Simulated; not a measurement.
**Li2GaC6: from a guess to a relaxed structure**

The task: take a trial cell of Li2GaC6 to zero force and stress.

Method: DFT PBE, scalar-relativistic, plane waves, PAW.

## (1) The starting structure

It takes space group F-43m (No. 216, cubic). The conventional cell has a = 7.586 Å, b = 7.586 Å, c = 7.586 Å, α = 90.00°, β = 90.00°, γ = 90.00°. Li (site symmetry -43m) has 12 C at 2.68 Å as nearest neighbours. Li (site symmetry -43m) has 6 C at 1.79 Å as nearest neighbours. Around Ga (site symmetry -43m) lie 6 C at 2.00 Å. C (site symmetry 2mm) has 1 Li at 1.79 Å and 1 Ga at 2.00 Å as nearest neighbours.

Coordinates:

```cif
data_structure
_symmetry_space_group_name_H-M 'P 1'
_symmetry_Int_Tables_number 1
_cell_length_a 5.3640
_cell_length_b 5.3640
_cell_length_c 5.3640
_cell_angle_alpha 60.000
_cell_angle_beta 60.000
_cell_angle_gamma 60.000
_cell_volume 109.13
loop_
_atom_site_label
_atom_site_type_symbol
_atom_site_fract_x
_atom_site_fract_y
_atom_site_fract_z
_atom_site_occupancy
Li1 Li 0.75000 0.75000 0.75000 1
Li2 Li 0.50000 0.50000 0.50000 1
Ga1 Ga 0.00000 0.00000 0.00000 1
C1 C 0.73571 0.26429 0.26429 1
C2 C 0.26429 0.73571 0.73571 1
C3 C 0.26429 0.73571 0.26429 1
C4 C 0.73571 0.26429 0.73571 1
C5 C 0.26429 0.26429 0.73571 1
C6 C 0.73571 0.73571 0.26429 1
```

Recipe of the guess: random cell by space group and Wyckoff sites (F-43m, No. 216). Its size is a rough estimate.

## (2) Probe: one point on a coarse mesh

input.yaml reads:

```yaml
crystal:
  lattice:
    - [0.0, 3.792955, 3.792955]
    - [3.792955, 0.0, 3.792955]
    - [3.792955, 3.792955, 0.0]
  atoms:
    - { symbol: Li, position: [0.75, 0.75, 0.75] }
    - { symbol: Li, position: [0.5, 0.5, 0.5] }
    - { symbol: Ga, position: [0.0, 0.0, 0.0] }
    - { symbol: C, position: [0.7357106, 0.2642894, 0.2642894] }
    - { symbol: C, position: [0.2642894, 0.7357106, 0.7357106] }
    - { symbol: C, position: [0.2642894, 0.7357106, 0.2642894] }
    - { symbol: C, position: [0.7357106, 0.2642894, 0.7357106] }
    - { symbol: C, position: [0.2642894, 0.2642894, 0.7357106] }
    - { symbol: C, position: [0.7357106, 0.7357106, 0.2642894] }
basis:
  ecutwfc: 420
kpoints:
  mp_grid: { grid: [4, 4, 4] }
hamiltonian:
  xc: pbe
scf:
  occupations: { method: gaussian, width: 0.1 }
  lower_state_search: "off"
output:
  forces: true
  stress: true
  eigenvalues: true
```

Started as:

```console
$ dft run input.yaml --threads 1 --pin off --max-ram 2048MiB --backend cpu --events-out ev --progress --plain --runs-dir out
```

Output, cut to the lines that bear on the results:

```text
[...]
SCF converged after 8 iterations
Free energy (F): -5670.534825 eV
[...]
E sigma→0 (E₀):  -5670.515115 eV
Entropy (-TS):   -0.039420 eV (-4.380 meV/atom)
Fermi energy:    4.237794 eV
[...]
--- Forces (eV/Å), atoms counted from 1 ---
  atom   1  Li    -0.00000000     0.00000000     0.00000000
  atom   2  Li     0.00000000    -0.00000000     0.00000000
  atom   3  Ga    -0.00000000     0.00000000     0.00000000
  atom   4  C      0.99167587     0.00000000     0.00000000
  atom   5  C     -0.99167587    -0.00000000    -0.00000000
  atom   6  C     -0.00000000     0.99167587     0.00000000
  atom   7  C     -0.00000000    -0.99167587     0.00000000
  atom   8  C     -0.00000000     0.00000000     0.99167587
[...]
--- Stress (GPa, compression-positive) ---
        0.772361       0.000000       0.000000
        0.000000       0.772361      -0.000000
        0.000000      -0.000000       0.772361
  P = ⅓ Tr σ = 0.7724 GPa (7.724 kbar)
--- Band table (eV; the first three rows and the last of 8) ---
[...]
```

It took 4.8 s on 1 thread of Arm Neoverse N1, shared host; peak memory 0.37 GiB.

The probe gives pressure 0.8 GPa, largest force 0.99 eV/Å, gap on this mesh none (metal). A guess like this is first relaxed loosely on the coarse mesh.

## (3) Coarse relaxation

input.yaml, as its differences from that of step 2:

```diff
@@ -28 +28,6 @@
   eigenvalues: true
+relax:
+  adjacent_minimum: "off"
+  f_tol: 0.04
+  max_steps: 70
+  cell: { stress_tol: 0.4 }
```

Started as:

```console
$ dft run input.yaml --threads 1 --pin off --max-ram 2048MiB --backend cpu --events-out ev --progress --plain --runs-dir out
```

Output:

```text
Warning: RAYON_NUM_THREADS=1 ignored (pool sized by the plan → 1); use --threads N
Engine: dft, aarch64-unknown-linux-gnu
Pseudopotentials: kind: paw
Pseudopotential: Li, paw, valence charge 3, recommended cutoff 420 eV (normal), Li.paw
Pseudopotential: Ga, paw, valence charge 13, recommended cutoff 420 eV (normal), Ga.paw
Pseudopotential: C, paw, valence charge 4, recommended cutoff 420 eV (normal), C.paw
Functional definition: PBE
  parameter kappa = 0.804
  parameter beta = 0.06672455060314922
  exchange = pbe_x(kappa = kappa, mu = beta*pi^2/3)
  correlation = pbe_c(beta = beta)
Crystal: 9 atoms, lattice volume = 109.135 Å³
Basis set: ecut = 420 eV, 2109 PW (Γ), exchange–correlation on 72×72×72 points (8 copies of the dense FFT grid, shifted against one another)
Bands: 31, of which v1, the nominal top of the filled ones, is band 22 counted from 1 (21 counted from 0)
Symmetry: 24 space group operations
Space group: F-43m (ITA 216), of the structure as read, at distance tolerance 4.8e-5 Å
k-points: 8 of 64 (time reversal used)
Non-local potential: Li, projectors of the file, l = 0: 3, l = 1: 2, l = 2: 1
Non-local potential: Ga, projectors of the file, l = 0: 2, l = 1: 2, l = 2: 3, l = 3: 1
Non-local potential: C, projectors of the file, l = 0: 2, l = 1: 2, l = 2: 1
PAW form: soft (Blöchl's): semilocal exchange-correlation on the pseudo side does not see the compensation charge
PAW one-centre angular grid: Li, 110 points (default); XC on 64 Gauss nodes
PAW one-centre angular grid: Ga, 590 points (default); XC on 64 Gauss nodes
PAW one-centre angular grid: C, 110 points (default); XC on 64 Gauss nodes
Initial density: superposition of atomic densities (neutral atoms: chi_scale 0, normalization atom), corrected by the library's trained network
Initial wavefunctions: pseudopotential atomic-orbital guess
Functional: x = pbe(κ = 0.804, μ = 0.2195149727645171), c = pbe(β = 0.06672455060314922)
SCF iter   1: F=—  HF=-5670.541619 eV  |F-HF|=—  |Δ(HF+E_count)|=         —  Δρ=8.63e-3  dr2=5.73e-2  ethr=1.77e-3  ⟨swp⟩=6.1  Hψ=1105  notcnv=0
preconditioner: auto → LDOS  [metal: Δε(μ)=0.103 eV  Ē_g=9.380 eV  σ=0.100 eV  W_gap=0.48  n_scr=14 (ndim 8)  ℏωp=22.2 eV  f_vac=0.038  D(μ)=7.47/eV (n_scr^D=64)  β→1.0]
SCF iter   2: F=—  HF=-5670.534477 eV  |F-HF|=—  |Δ(HF+E_count)|=   7.14e-3  Δρ=2.69e-3  dr2=6.49e-3  ethr=1.33e-4  ⟨swp⟩=2.1  Hψ=410  notcnv=0
SCF iter   3: F=—  HF=-5670.535356 eV  |F-HF|=—  |Δ(HF+E_count)|=   8.79e-4  Δρ=1.12e-3  dr2=2.73e-3  ethr=1.51e-5  ⟨swp⟩=2.0  Hψ=338  notcnv=0
SCF iter   4: F=—  HF=-5670.534928 eV  |F-HF|=—  |Δ(HF+E_count)|=   4.28e-4  Δρ=5.58e-4  dr2=2.58e-4  ethr=6.35e-6  ⟨swp⟩=2.0  Hψ=298  notcnv=0
SCF iter   5: F=—  HF=-5670.534859 eV  |F-HF|=—  |Δ(HF+E_count)|=   6.87e-5  Δρ=2.71e-4  dr2=3.93e-5  ethr=6.00e-7  ⟨swp⟩=2.0  Hψ=373  notcnv=0
SCF iter   6: F=—  HF=-5670.534821 eV  |F-HF|=—  |Δ(HF+E_count)|=   3.79e-5  Δρ=5.96e-5  dr2=4.55e-6  ethr=9.15e-8  ⟨swp⟩=2.0  Hψ=362  notcnv=0
SCF iter   7: F=—  HF=-5670.534825 eV  |F-HF|=—  |Δ(HF+E_count)|=   3.65e-6  Δρ=1.36e-5  dr2=2.45e-7  ethr=1.06e-8  ⟨swp⟩=2.0  Hψ=322  notcnv=0
SCF iter   8: F=-5670.534825 eV  HF=-5670.534825 eV  |F-HF|=1.06e-8  |Δ(HF+E_count)|=   1.91e-7  Δρ=3.62e-6  dr2=1.59e-8  ethr=2.33e-10  ⟨swp⟩=7.2  Hψ=914  notcnv=0
SCF 1 converged in 8 iterations: F = -5670.534825 eV  dr2 = 1.59e-8
relax step   1: F+E_penalty+E_count = -5670.53482528 eV  Δ(F+E_penalty+E_count) = +0.000e0 eV  max|allowed force component| = 9.917e-1 eV/Å  Δτ_max = 0.0000 Å  P = +0.772 GPa  Ω = 109.135 Å³  (8 SCF iters, dr2 threshold 1.00e-7 eV, accepted)
Crystal: 9 atoms, lattice volume = 109.470 Å³
Initial density: handed on by an earlier stage of this run
Initial wavefunctions: those handed on with the density
iter 1 solved again at ethr=1.71e-5 eV; its pass at ethr=3.10e-3 eV (dr2=7.37e-3 eV) is discarded
SCF iter   1: F=—  HF=-5670.660277 eV  |F-HF|=—  |Δ(HF+E_count)|=         —  Δρ=4.06e-3  dr2=7.26e-3  ethr=1.71e-5  ⟨swp⟩=1.6  Hψ=1079  notcnv=0
preconditioner: auto → LDOS  [metal: Δε(μ)=0.033 eV  Ē_g=9.406 eV  σ=0.100 eV  W_gap=0.18  n_scr=14 (ndim 8)  ℏωp=22.2 eV  f_vac=0.033  D(μ)=7.30/eV (n_scr^D=64)  β→1.0]
SCF iter   2: F=—  HF=-5670.659356 eV  |F-HF|=—  |Δ(HF+E_count)|=   9.21e-4  Δρ=1.23e-3  dr2=1.59e-3  ethr=1.69e-5  ⟨swp⟩=2.0  Hψ=396  notcnv=0
SCF iter   3: F=—  HF=-5670.658897 eV  |F-HF|=—  |Δ(HF+E_count)|=   4.59e-4  Δρ=3.90e-4  dr2=1.94e-4  ethr=3.70e-6  ⟨swp⟩=2.6  Hψ=437  notcnv=0
SCF iter   4: F=—  HF=-5670.658924 eV  |F-HF|=—  |Δ(HF+E_count)|=   2.70e-5  Δρ=3.64e-4  dr2=1.31e-4  ethr=4.51e-7  ⟨swp⟩=2.0  Hψ=360  notcnv=0
SCF iter   5: F=—  HF=-5670.658858 eV  |F-HF|=—  |Δ(HF+E_count)|=   6.60e-5  Δρ=8.50e-5  dr2=1.33e-5  ethr=3.04e-7  ⟨swp⟩=2.0  Hψ=387  notcnv=0
SCF iter   6: F=-5670.658855 eV  HF=-5670.658856 eV  |F-HF|=1.33e-7  |Δ(HF+E_count)|=   2.11e-6  Δρ=1.35e-5  dr2=2.11e-7  ethr=2.09e-9  ⟨swp⟩=3.0  Hψ=898  notcnv=0
SCF 2 converged in 6 iterations: F = -5670.658855 eV  dr2 = 2.11e-7
relax step   2: F+E_penalty+E_count = -5670.65885550 eV  Δ(F+E_penalty+E_count) = -1.240e-1 eV  max|allowed force component| = 7.424e-1 eV/Å  Δτ_max = 0.0238 Å  P = -0.303 GPa  Ω = 109.470 Å³  energy of the carried Pulay correction = -5.564e-4 eV  (6 SCF iters, dr2 threshold 9.00e-7 eV, accepted)
Crystal: 9 atoms, lattice volume = 102.446 Å³
Basis set: ecut = 420 eV, 1989 PW (Γ), exchange–correlation on 72×72×72 points (8 copies of the dense FFT grid, shifted against one another)
iter 1 solved again at ethr=3.68e-4 eV; its pass at ethr=3.10e-3 eV (dr2=1.58e-1 eV) is discarded
SCF iter   1: F=—  HF=-5670.709577 eV  |F-HF|=—  |Δ(HF+E_count)|=         —  Δρ=1.66e-2  dr2=1.61e-1  ethr=3.68e-4  ⟨swp⟩=1.0  Hψ=1316  notcnv=0
preconditioner: auto → LDOS  [metal: Δε(μ)=0.040 eV  Ē_g=9.899 eV  σ=0.100 eV  W_gap=0.22  n_scr=14 (ndim 8)  ℏωp=22.9 eV  f_vac=0.026  D(μ)=7.15/eV (n_scr^D=64)  β→1.0]
SCF iter   2: F=—  HF=-5670.681178 eV  |F-HF|=—  |Δ(HF+E_count)|=   2.84e-2  Δρ=5.16e-3  dr2=4.01e-2  ethr=3.68e-4  ⟨swp⟩=2.0  Hψ=488  notcnv=0
SCF iter   3: F=—  HF=-5670.672714 eV  |F-HF|=—  |Δ(HF+E_count)|=   8.46e-3  Δρ=2.44e-3  dr2=6.40e-3  ethr=9.32e-5  ⟨swp⟩=2.0  Hψ=448  notcnv=0
SCF iter   4: F=—  HF=-5670.674075 eV  |F-HF|=—  |Δ(HF+E_count)|=   1.36e-3  Δρ=2.02e-3  dr2=4.46e-3  ethr=1.49e-5  ⟨swp⟩=2.0  Hψ=418  notcnv=0
SCF iter   5: F=—  HF=-5670.671219 eV  |F-HF|=—  |Δ(HF+E_count)|=   2.86e-3  Δρ=4.94e-4  dr2=5.08e-4  ethr=1.04e-5  ⟨swp⟩=2.0  Hψ=389  notcnv=0
SCF iter   6: F=—  HF=-5670.671109 eV  |F-HF|=—  |Δ(HF+E_count)|=   1.09e-4  Δρ=1.69e-4  dr2=4.25e-5  ethr=1.18e-6  ⟨swp⟩=2.0  Hψ=383  notcnv=0
SCF iter   7: F=—  HF=-5670.671100 eV  |F-HF|=—  |Δ(HF+E_count)|=   9.55e-6  Δρ=4.46e-5  dr2=2.16e-6  ethr=9.88e-8  ⟨swp⟩=2.0  Hψ=397  notcnv=0
SCF iter   8: F=-5670.671100 eV  HF=-5670.671100 eV  |F-HF|=3.24e-9  |Δ(HF+E_count)|=   5.67e-8  Δρ=4.68e-6  dr2=2.92e-8  ethr=2.09e-9  ⟨swp⟩=5.6  Hψ=994  notcnv=0
SCF 3 converged in 8 iterations: F = -5670.671100 eV  dr2 = 2.92e-8
relax step   3: F+E_penalty+E_count = -5670.67109976 eV  Δ(F+E_penalty+E_count) = -1.224e-2 eV  max|allowed force component| = 7.092e-1 eV/Å  Δτ_max = 0.1030 Å  P = +4.121 GPa  Ω = 102.446 Å³  energy of the carried Pulay correction = +1.146e-2 eV  (8 SCF iters, dr2 threshold 9.00e-7 eV, accepted)
Crystal: 9 atoms, lattice volume = 108.989 Å³
iter 1 solved again at ethr=1.41e-4 eV; its pass at ethr=3.10e-3 eV (dr2=6.04e-2 eV) is discarded
SCF iter   1: F=—  HF=-5670.815930 eV  |F-HF|=—  |Δ(HF+E_count)|=         —  Δρ=8.08e-3  dr2=6.17e-2  ethr=1.41e-4  ⟨swp⟩=1.0  Hψ=1291  notcnv=0
preconditioner: auto → LDOS  [metal: Δε(μ)=0.068 eV  Ē_g=9.493 eV  σ=0.100 eV  W_gap=0.33  n_scr=14 (ndim 8)  ℏωp=22.2 eV  f_vac=0.042  D(μ)=6.66/eV (n_scr^D=64)  β→1.0]
SCF iter   2: F=—  HF=-5670.801851 eV  |F-HF|=—  |Δ(HF+E_count)|=   1.41e-2  Δρ=3.06e-3  dr2=1.43e-2  ethr=1.41e-4  ⟨swp⟩=2.0  Hψ=407  notcnv=0
SCF iter   3: F=—  HF=-5670.799665 eV  |F-HF|=—  |Δ(HF+E_count)|=   2.19e-3  Δρ=1.75e-3  dr2=2.55e-3  ethr=3.33e-5  ⟨swp⟩=2.0  Hψ=430  notcnv=0
SCF iter   4: F=—  HF=-5670.799232 eV  |F-HF|=—  |Δ(HF+E_count)|=   4.33e-4  Δρ=1.12e-3  dr2=1.28e-3  ethr=5.92e-6  ⟨swp⟩=2.0  Hψ=390  notcnv=0
SCF iter   5: F=—  HF=-5670.798484 eV  |F-HF|=—  |Δ(HF+E_count)|=   7.48e-4  Δρ=3.45e-4  dr2=1.90e-4  ethr=2.98e-6  ⟨swp⟩=2.0  Hψ=351  notcnv=0
SCF iter   6: F=—  HF=-5670.798417 eV  |F-HF|=—  |Δ(HF+E_count)|=   6.75e-5  Δρ=9.20e-5  dr2=1.22e-5  ethr=4.42e-7  ⟨swp⟩=2.0  Hψ=400  notcnv=0
SCF iter   7: F=-5670.798413 eV  HF=-5670.798413 eV  |F-HF|=4.15e-7  |Δ(HF+E_count)|=   3.75e-6  Δρ=1.93e-5  dr2=5.46e-7  ethr=2.09e-9  ⟨swp⟩=3.9  Hψ=1083  notcnv=0
SCF 4 converged in 7 iterations: F = -5670.798413 eV  dr2 = 5.46e-7
relax step   4: F+E_penalty+E_count = -5670.79841256 eV  Δ(F+E_penalty+E_count) = -1.273e-1 eV  max|allowed force component| = 1.009e-1 eV/Å  Δτ_max = 0.0368 Å  P = -1.135 GPa  Ω = 108.989 Å³  energy of the carried Pulay correction = +2.422e-4 eV  (7 SCF iters, dr2 threshold 9.00e-7 eV, accepted)
Crystal: 9 atoms, lattice volume = 107.886 Å³
Basis set: ecut = 420 eV, 2085 PW (Γ), exchange–correlation on 72×72×72 points (8 copies of the dense FFT grid, shifted against one another)
iter 1 solved again at ethr=1.84e-6 eV; its pass at ethr=3.10e-3 eV (dr2=7.91e-4 eV) is discarded
SCF iter   1: F=—  HF=-5670.807193 eV  |F-HF|=—  |Δ(HF+E_count)|=         —  Δρ=1.01e-3  dr2=7.23e-4  ethr=1.84e-6  ⟨swp⟩=2.0  Hψ=1264  notcnv=0
preconditioner: auto → LDOS  [metal: Δε(μ)=0.049 eV  Ē_g=9.576 eV  σ=0.100 eV  W_gap=0.26  n_scr=14 (ndim 8)  ℏωp=22.3 eV  f_vac=0.034  D(μ)=6.38/eV (n_scr^D=58)  β→1.0]
SCF iter   2: F=—  HF=-5670.807091 eV  |F-HF|=—  |Δ(HF+E_count)|=   1.02e-4  Δρ=3.05e-4  dr2=7.69e-5  ethr=1.68e-6  ⟨swp⟩=2.0  Hψ=351  notcnv=0
SCF iter   3: F=—  HF=-5670.807092 eV  |F-HF|=—  |Δ(HF+E_count)|=   8.95e-7  Δρ=1.37e-4  dr2=1.86e-5  ethr=1.79e-7  ⟨swp⟩=2.0  Hψ=401  notcnv=0
SCF iter   4: F=—  HF=-5670.807087 eV  |F-HF|=—  |Δ(HF+E_count)|=   5.04e-6  Δρ=9.46e-5  dr2=6.29e-6  ethr=4.32e-8  ⟨swp⟩=2.0  Hψ=387  notcnv=0
SCF iter   5: F=—  HF=-5670.807085 eV  |F-HF|=—  |Δ(HF+E_count)|=   2.06e-6  Δρ=3.26e-5  dr2=9.88e-7  ethr=1.46e-8  ⟨swp⟩=2.0  Hψ=299  notcnv=0
SCF iter   6: F=-5670.807085 eV  HF=-5670.807085 eV  |F-HF|=4.15e-8  |Δ(HF+E_count)|=   1.54e-7  Δρ=8.65e-6  dr2=6.75e-8  ethr=2.09e-9  ⟨swp⟩=3.9  Hψ=655  notcnv=0
SCF 5 converged in 6 iterations: F = -5670.807085 eV  dr2 = 6.75e-8
relax step   5: F+E_penalty+E_count = -5670.80708457 eV  Δ(F+E_penalty+E_count) = -8.672e-3 eV  max|allowed force component| = 1.980e-2 eV/Å  Δτ_max = 0.0077 Å  P = -0.286 GPa  Ω = 107.886 Å³  energy of the carried Pulay correction = +2.086e-3 eV  (6 SCF iters, dr2 threshold 9.00e-7 eV, accepted)
Initial wavefunctions: pseudopotential atomic-orbital guess (no wavefunctions were taken with the density)
iter 1 solved again at ethr=1.17e-8 eV; its pass at ethr=3.10e-3 eV (dr2=5.03e-6 eV) is discarded
SCF iter   1: F=—  HF=-5670.805507 eV  |F-HF|=—  |Δ(HF+E_count)|=         —  Δρ=3.22e-5  dr2=2.08e-7  ethr=1.17e-8  ⟨swp⟩=3.2  Hψ=1762  notcnv=0
preconditioner: auto → LDOS  [metal: Δε(μ)=0.046 eV  Ē_g=9.572 eV  σ=0.100 eV  W_gap=0.24  n_scr=14 (ndim 8)  ℏωp=22.3 eV  f_vac=0.034  D(μ)=6.43/eV (n_scr^D=58)  β→1.0]
SCF iter   2: F=—  HF=-5670.805515 eV  |F-HF|=—  |Δ(HF+E_count)|=   8.17e-6  Δρ=3.63e-6  dr2=1.28e-8  ethr=4.84e-10  ⟨swp⟩=2.0  Hψ=418  notcnv=0
SCF iter   3: F=-5670.805515 eV  HF=-5670.805515 eV  |F-HF|=5.68e-10  |Δ(HF+E_count)|=  4.64e-10  Δρ=1.20e-6  dr2=1.96e-9  ethr=1.34e-11  ⟨swp⟩=5.1  Hψ=865  notcnv=0
SCF 6 converged in 3 iterations: F = -5670.805515 eV  dr2 = 1.96e-9
relax step   6: F+E_penalty+E_count = -5670.80551493 eV  Δ(F+E_penalty+E_count) = +1.570e-3 eV  max|allowed force component| = 1.959e-2 eV/Å  Δτ_max = 0.0000 Å  P = -0.299 GPa  Ω = 107.886 Å³  stress off target by 2.99e-1 GPa  SCF on the basis re-selected at this cell (its energy is not comparable with the rows above)  (3 SCF iters)
basis re-selected at this cell: Δ(F+E_penalty+E_count) = +1.570e-3 eV, ΔP = -0.013 GPa vs the last step (what re-selecting the basis moved, of the pressure what is left beyond the Pulay correction that the steps carried, after the strain that the cell walked since its last selection, with what the two solves' SCF thresholds leave and, on support functions, any second-order correction that the steps lacked; it is no measure of the basis error at this ecutwfc). This SCF's stress stands 2.99e-1 GPa from its target on what of the cell is left free (relax.cell.stress_tol is 4.00e-1 GPa) and its largest allowed force component is 1.96e-2 eV/Å (relax.f_tol is 4.00e-2 eV/Å): within both
SCF converged after 3 iterations
Free energy (F): -5670.805515 eV
Harris-Foulkes:  -5670.805515 eV  (|F-HF|=5.68e-10)
Internal energy: -5670.773345 eV  (E = F + TS)
E sigma→0 (E₀):  -5670.789430 eV
Entropy (-TS):   -0.032170 eV (-3.574 meV/atom)
Fermi energy:    4.598054 eV
--- Per-component energies (eV) ---
  E_band       = -281.605462
  E_kinetic    = 625.865627
  E_local      = -3259.612908  (includes V_loc(G=0)·N_el)
  E_nonlocal   = 533.408755
  E_hartree    = 1352.695689
  E_xc         = -361.074134
  E_vxc        = -419.108798  (∫ρ·V_xc dr)
  E_paw        = -2618.810611  (= ΣΔE_a)
  E_vpaw       = -467.549099  (= ΣTr[D̂ρ^β])
  E_aug_tail   = -0.000041  (compensation charges beyond the density's cutoff)
  E_ewald      = -1943.245722
  E_smearing   = -0.032170  (= −TS)
  E_closure    = -0.000000  (closes the sum)
  Σ components = -5670.805515   (vs F -5670.805515, Δ=0.00e0)
--- Forces (eV/Å), atoms counted from 1 ---
  atom   1  Li     0.00000000     0.00000000     0.00000000
  atom   2  Li     0.00000000    -0.00000000    -0.00000000
  atom   3  Ga    -0.00000000    -0.00000000     0.00000000
  atom   4  C      0.01958891    -0.00000000    -0.00000000
  atom   5  C     -0.01958891     0.00000000     0.00000000
  atom   6  C     -0.00000000     0.01958891     0.00000000
  atom   7  C      0.00000000    -0.01958891    -0.00000000
  atom   8  C     -0.00000000     0.00000000     0.01958891
  atom   9  C      0.00000000    -0.00000000    -0.01958891
  max |Σ_I F_I| component: 1.32e-16 eV/Å
--- Stress (GPa, compression-positive) ---
       -0.298765       0.000000       0.000000
        0.000000      -0.298765       0.000000
        0.000000      -0.000000      -0.298765
  P = ⅓ Tr σ = -0.2988 GPa (-2.988 kbar)
--- Band table (eV; the first three rows and the last of 8) ---
  k-point 0: bands = ["-41.2087", "-39.0542", "-9.8458", "-9.8458", "-9.5381", "-9.5381", "-9.5381", "-8.3471", "-4.9300", "-4.9300", "-4.9300", "-2.1692", "-2.1692", "-2.0338", "0.2404", "0.2404", "0.2404", "1.3237", "1.3237", "1.3237", "6.0084", "6.0084", "6.0084", "6.9985", "6.9985", "6.9985", "7.2968", "7.2968", "8.2639", "8.2639", "8.2639"]
  k-point 1: bands = ["-41.2087", "-39.0542", "-9.8516", "-9.8516", "-9.5378", "-9.5368", "-9.5368", "-8.0371", "-5.7990", "-4.7448", "-4.7448", "-2.9939", "-2.9939", "-1.5286", "0.2766", "1.4119", "1.4119", "1.8658", "1.8658", "1.8729", "5.2782", "5.2782", "5.9544", "6.2277", "6.3989", "6.3989", "7.0187", "7.0187", "7.9005", "7.9005", "7.9306"]
  k-point 2: bands = ["-41.2087", "-39.0542", "-9.8574", "-9.8574", "-9.5377", "-9.5353", "-9.5353", "-7.2992", "-6.9356", "-4.3513", "-4.3513", "-3.7943", "-3.7943", "-1.2462", "0.2969", "2.4137", "2.4137", "3.0627", "3.2143", "3.2143", "4.2937", "4.2937", "4.4223", "4.7931", "4.7931", "6.5782", "7.2783", "7.2783", "7.4695", "7.5238", "7.5238"]
  k-point 7: bands = ["-41.2087", "-39.0542", "-9.8753", "-9.8518", "-9.5364", "-9.5358", "-9.5329", "-6.8692", "-6.4594", "-5.5769", "-5.5600", "-3.7159", "-3.1856", "1.1857", "1.3689", "1.4589", "1.9441", "2.1456", "2.3297", "3.5025", "4.7545", "4.8379", "4.9247", "5.1169", "5.7908", "5.7909", "5.9495", "6.4836", "6.6328", "7.2435", "7.3175"]
--- Relaxed structure (5 steps of the walk, 5 accepted, 1 SCFs on fresh bases) ---
  F+E_penalty+E_count = -5670.80551493 eV   max|allowed force component| = 1.959e-2 eV/Å   (the final SCF, on the basis selected at the relaxed cell)
  cell:  # Å, volume = 107.8863 Å³
    - [-6.721135911811586e-33, 3.7784358779762472, 3.7784358779762472]
    - [3.7784358779762472, 9.218635612255046e-33, 3.7784358779762472]
    - [3.7784358779762472, 3.7784358779762472, 7.295132858710649e-33]
  atoms:
    - { symbol: Li, position: [0.75, 0.75, 0.75] }
    - { symbol: Li, position: [0.5, 0.5, 0.5] }
    - { symbol: Ga, position: [-1.8294163531882733e-18, 6.098054510627578e-19, 6.098054510627583e-19] }
    - { symbol: C, position: [0.7248623831387417, 0.2751376168612583, 0.27513761686125826] }
    - { symbol: C, position: [0.27513761686125815, 0.7248623831387419, 0.724862383138742] }
    - { symbol: C, position: [0.2751376168612583, 0.7248623831387417, 0.27513761686125826] }
    - { symbol: C, position: [0.7248623831387419, 0.27513761686125815, 0.724862383138742] }
    - { symbol: C, position: [0.2751376168612583, 0.2751376168612583, 0.7248623831387417] }
    - { symbol: C, position: [0.7248623831387419, 0.7248623831387419, 0.27513761686125815] }
```

Run time: 32 s. Hardware: 1 thread of Arm Neoverse N1, shared host; peak memory 0.4 GiB.

The steps of the relaxation:

```
step  energy from step 1 (eV/cell)  largest force component (eV/Å)  pressure (GPa)  volume (Å³)
   1                        0.0000                          0.9917            0.77       109.13
   2                       -0.1240                          0.7424           -0.30       109.47
   3                       -0.1363                          0.7092            4.12       102.45
   4                       -0.2636                          0.1009           -1.14       108.99
   5                       -0.2723                          0.0198           -0.29       107.89
   6                       -0.2707                          0.0196           -0.30       107.89
```

Step 1 is the start. Step 6 repeats the geometry before it on a plane-wave basis chosen anew for that cell, so its energy need not be comparable with the rows above.

Lengths and angles in the start's conventional setting:

|  | before | after | change |
| --- | --- | --- | --- |
| a (Å) | 7.586 | 7.557 | -0.4 % |
| b (Å) | 7.586 | 7.557 | -0.4 % |
| c (Å) | 7.586 | 7.557 | -0.4 % |
| volume (Å³/atom) | 12.13 | 11.99 | -1.1 % |
| shortest distance (Å) | 1.788 | 1.699 | -5.0 % |
| space group (0.01 Å) | F-43m | F-43m | same |

The run keeps the 24 symmetry operations of the start, so it could not have lowered the symmetry.

[end of part 1 of 2]
